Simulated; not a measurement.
# Na4BeHg2: one candidate of a structure search

Aim: relax a trial structure of Na4BeHg2 and see where it ends.

Method: DFT PBE, scalar-relativistic, plane waves, PAW.

## 1. The system as given

It takes space group P3m1 (No. 156, trigonal). The conventional cell has a = 3.668 Å, b = 3.668 Å, c = 18.556 Å, α = 90.00°, β = 90.00°, γ = 120.00°. Na (site symmetry 3m) has 6 Hg at 3.49 Å and 6 Na at 3.67 Å as nearest neighbours. Na (site symmetry 3m) is surrounded by 3 Hg at 3.49 Å and 9 Na at 3.67 to 3.80 Å. Around Na (site symmetry 3m) lie 3 Be at 3.02 Å. Around Be (site symmetry 3m) lie 6 Na at 3.02 Å. Around Hg (site symmetry 3m) lie 6 Na at 3.49 Å and 6 Hg at 3.67 Å.

Coordinates:

```
CELL_PARAMETERS angstrom
3.66824 0.00000 0.00000
-1.83412 3.17679 0.00000
0.00000 0.00000 18.55581
ATOMIC_POSITIONS crystal
Na 0.00000 0.00000 0.00000
Na 0.66667 0.33333 0.29887
Na 0.00000 0.00000 0.46901
Na 0.00000 0.00000 0.70113
Be 0.33333 0.66667 0.58507
Hg 0.33333 0.66667 0.14944
Hg 0.33333 0.66667 0.85056
```

The cell is invented: close-packed layers stacked ABCABAB|A (P3m1, No. 156). Lengths come from tabulated atomic sizes and are only a guess.

## 2. A first look at the guess

Contents of input.yaml:

```yaml
crystal:
  lattice:
    - [3.66824326, 0.0, 0.0]
    - [-1.83412163, 3.17679185, 0.0]
    - [0.0, 0.0, 18.55580833]
  atoms:
    - { symbol: Na, position: [0.0, 0.0, 0.0] }
    - { symbol: Na, position: [0.66666667, 0.33333333, 0.29887084] }
    - { symbol: Na, position: [0.0, 0.0, 0.46900965] }
    - { symbol: Na, position: [0.0, 0.0, 0.70112916] }
    - { symbol: Be, position: [0.33333333, 0.66666667, 0.58506941] }
    - { symbol: Hg, position: [0.33333333, 0.66666667, 0.14943542] }
    - { symbol: Hg, position: [0.33333333, 0.66666667, 0.85056458] }
basis:
  ecutwfc: 420
kpoints:
  mp_grid: { grid: [6, 6, 1] }
hamiltonian:
  xc: pbe
scf:
  occupations: { method: gaussian, width: 0.1 }
  lower_state_search: "off"
output:
  forces: true
  stress: true
  eigenvalues: true
```

Run with:

```bash
> dft run input.yaml --threads 1 --pin off --max-ram 2560MiB --backend cpu --events-out ev --progress --plain --runs-dir out
```

The log of the run (excerpt; [...] marks lines left out):

```text
Warning: RAYON_NUM_THREADS=1 ignored (pool sized by the plan → 1); use --threads N
[...]
Pseudopotentials: kind: paw
Pseudopotential: Na, paw, valence charge 9, recommended cutoff 420 eV (normal), Na.paw
Pseudopotential: Be, paw, valence charge 2, recommended cutoff 420 eV (normal), Be.paw
Pseudopotential: Hg, paw, valence charge 20, recommended cutoff 420 eV (normal), Hg.paw
Functional definition: PBE
[...]
Crystal: 7 atoms, lattice volume = 216.235 Å³
Basis set: ecut = 420 eV, 4191 PW (Γ), exchange–correlation on 50×50×250 points (8 copies of the dense FFT grid, shifted against one another)
Bands: 47, of which v1, the nominal top of the filled ones, is band 39 counted from 1 (38 counted from 0)
Symmetry: 6 space group operations
[...]
Free energy (F): -33663.561891 eV
[...]
E sigma→0 (E₀):  -33663.544249 eV
Entropy (-TS):   -0.035283 eV (-5.040 meV/atom)
Fermi energy:    4.614048 eV
[...]
--- Forces (eV/Å), atoms counted from 1 ---
  atom   1  Na    -0.00000000     0.00000000    -0.01822170
  atom   2  Na    -0.00000000     0.00000000    -0.13944551
  atom   3  Na     0.00000000    -0.00000000     0.05500736
  atom   4  Na     0.00000000     0.00000000     0.07964467
  atom   5  Be     0.00000000    -0.00000000     0.01573755
  atom   6  Hg     0.00000000     0.00000000    -0.00897930
  atom   7  Hg     0.00000000    -0.00000000     0.01626437
[...]
--- Stress (GPa, compression-positive) ---
       -1.797336       0.000000      -0.000000
        0.000000      -1.797336      -0.000000
       -0.000000      -0.000000      -0.481792
  P = ⅓ Tr σ = -1.3588 GPa (-13.588 kbar)
--- Band table (eV; the first three rows and the last of 7) ---
[...]
```

Wall time 7 s (1 thread of Intel Xeon at 2.70GHz, shared host); peak memory 0.42 GiB.

The probe gives pressure -1.4 GPa, largest force 0.14 eV/Å, gap on this mesh none (metal). The coarse relaxation is skipped.

(Continued in part 2 of 3.)
